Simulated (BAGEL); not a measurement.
# AlBrCl2 (AlCl2Br): HF/STO-3G (density fitting with qzvpp-jkfit)

What is the vertical ionisation energy of AlBrCl2 (AlCl2Br) at HF/STO-3G (density fitting with qzvpp-jkfit)? 

The calculation is run with BAGEL 1.2.2.

5 further runs of the same task are left out: 2 for a known fault of the program, 1 that didn't finish, 2 set aside as unsound or not needed.

### 1 The molecule

AlBrCl2: 4 atoms, total charge 0, spin state singlet. SMILES: `[Cl][Al]([Cl])[Br]`. The shape comes from GFN2-xTB, which is rough for such elements, and wasn't checked as a minimum.

Bond lengths: Al1–Cl2 2.022 Å, Al1–Cl3 2.022 Å, Al1–Br4 2.255 Å. Angles: Cl2–Al1–Cl3 124.4°, Cl2–Al1–Br4 117.8°, Cl3–Al1–Br4 117.8°.

### 2 The energy at HF/STO-3G (density fitting with qzvpp-jkfit)

Input file job.json:

```json
{ "bagel" : [

{
  "title" : "molecule",
  "basis" : "sto-3g",
  "df_basis" : "qzvpp-jkfit",
  "angstrom" : true,
  "geometry" : [
    { "atom" : "Al", "xyz" : [       0.046930,       0.079720,      -0.000700 ] },
    { "atom" : "Cl", "xyz" : [       2.066630,      -0.024840,       0.012910 ] },
    { "atom" : "Cl", "xyz" : [      -1.008170,       1.804090,      -0.017320 ] },
    { "atom" : "Br", "xyz" : [      -1.105390,      -1.858970,       0.005120 ] }
  ]
},

{ "title" : "hf" },

{ "title" : "print", "file" : "orbitals.molden", "orbitals" : true }

]}
```

The run is started by

```
$ BAGEL_NUM_THREADS=1 BAGEL job.json > job.out
```

What it wrote:

```text
* using 1 threads per process

  ===============================================================
  ===============================================================

  *** Geometry ***

  { "atom" : "Al", "xyz" : [      0.088685,      0.150649,     -0.001323 ] },
  { "atom" : "Cl", "xyz" : [      3.905365,     -0.046941,      0.024396 ] },
  { "atom" : "Cl", "xyz" : [     -1.905165,      3.409236,     -0.032730 ] },
  { "atom" : "Br", "xyz" : [     -2.088884,     -3.512944,      0.009675 ] },

  Number of auxiliary basis functions:      650

  Since a DF basis is specified, we compute 2- and 3-index integrals:
    o Being stored without compression. Storage requirement is 0.011 GB

  Number of basis functions:       45
  Number of electrons      :       82

    * METHOD: MOLECULE                             0.31

  *** RHF ***

  === Nuclear Repulsion ===
   437.0330346859

      * DIIS with orbital gradients will be used.

  === RHF iteration (sto-3g) ===
      0      -3693.00383456          0.00973161           0.09
      1      -3693.09815125          0.00188365           0.09
      2      -3693.10069530          0.00020170           0.09
      3      -3693.10075201          0.00002715           0.09
      4      -3693.10075324          0.00000410           0.09
      5      -3693.10075327          0.00000106           0.09
      6      -3693.10075327          0.00000010           0.09
      7      -3693.10075327          0.00000002           0.09
      8      -3693.10075327          0.00000000           0.09
    * SCF iteration converged.

    * Permanent dipole moment:
           (   -0.001159,    -0.005784,     0.001821) a.u.

    * METHOD: HF                                   0.99

    * METHOD: PRINT                                0.00

  ===============================================================
```

It took 1.5 s on 1 thread of Arm Neoverse V2, shared host; peak memory 0.1 GiB.

### 3 The doublet cation at the same level

Input file input.json:

```json
{ "bagel": [

{
  "title": "molecule",
  "basis": "sto-3g",
  "df_basis": "qzvpp-jkfit",
  "angstrom": true,
  "geometry": [
    { "atom": "Al", "xyz": [       0.046930,       0.079720,      -0.000700 ] },
    { "atom": "Cl", "xyz": [       2.066630,      -0.024840,       0.012910 ] },
    { "atom": "Cl", "xyz": [      -1.008170,       1.804090,      -0.017320 ] },
    { "atom": "Br", "xyz": [      -1.105390,      -1.858970,       0.005120 ] }
  ]
},

{ "title": "uhf", "charge": 1, "nopen": 1 },

{ "title": "print", "file": "orbitals.molden", "orbitals": true }

]}
```

The run is started by

```
$ BAGEL_NUM_THREADS=1 BAGEL input.json > input.out
```

What it wrote:

```text
* using 1 threads per process

  ===============================================================
  ===============================================================

  *** Geometry ***

  { "atom" : "Al", "xyz" : [      0.088685,      0.150649,     -0.001323 ] },
  { "atom" : "Cl", "xyz" : [      3.905365,     -0.046941,      0.024396 ] },
  { "atom" : "Cl", "xyz" : [     -1.905165,      3.409236,     -0.032730 ] },
  { "atom" : "Br", "xyz" : [     -2.088884,     -3.512944,      0.009675 ] },

  Number of auxiliary basis functions:      650

  Since a DF basis is specified, we compute 2- and 3-index integrals:
    o Being stored without compression. Storage requirement is 0.011 GB

  Number of basis functions:       45
  Number of electrons      :       82

    * METHOD: MOLECULE                             0.30

  *** Open-shell HF ***

  === Nuclear Repulsion ===
   437.0330346859

      * DIIS with orbital gradients will be used.

  === UHF iteration (sto-3g) ===
      0      -3692.68969210          0.01961379           0.18
      1      -3692.79413233          0.00407092           0.18
      2      -3692.79753942          0.00088853           0.17
      3      -3692.79776118          0.00020502           0.17
      4      -3692.79779704          0.00003289           0.18
      5      -3692.79779897          0.00000436           0.18
      6      -3692.79779905          0.00000081           0.18
      7      -3692.79779906          0.00000027           0.18
      8      -3692.79779906          0.00000009           0.18
      9      -3692.79779906          0.00000004           0.18
     10      -3692.79779906          0.00000003           0.18
     11      -3692.79779906          0.00000001           0.18
     12      -3692.79779906          0.00000001           0.18
    * SCF iteration converged.

    * S^2 (UHF) is 0.7513

    * Permanent dipole moment:
           (    0.936661,     1.571601,    -0.002493) a.u.

    * METHOD: UHF                                  2.50

    * METHOD: PRINT                                0.00

  ===============================================================
```

Run time: 3 s. Hardware: 1 thread of Arm Neoverse V2, shared host; peak memory 0.11 GiB.

### 4 What came out

Level: HF/STO-3G (density fitting with qzvpp-jkfit).

| quantity | value |
| --- | --- |
| singlet AlBrCl2: total energy | -3693.10075 Eh |
| singlet AlBrCl2: dipole moment | 0.02 D |
| singlet AlBrCl2: HOMO energy | -9.08 eV |
| singlet AlBrCl2: LUMO energy | 6.26 eV |
| singlet AlBrCl2: HOMO–LUMO gap | 15.34 eV |
| doublet cation: total energy | -3692.79780 Eh |
| doublet cation: ⟨S²⟩ | 0.751 |
| vertical ionisation energy (to the doublet cation) | 8.244 eV |

In words: Removing an electron at fixed nuclei costs 8.24 eV (795 kJ/mol). −ε(HOMO) before ionisation, 9.08 eV, is 0.84 eV above this ionisation energy. In a minimal basis such a difference can be off by several eV, whatever the method.
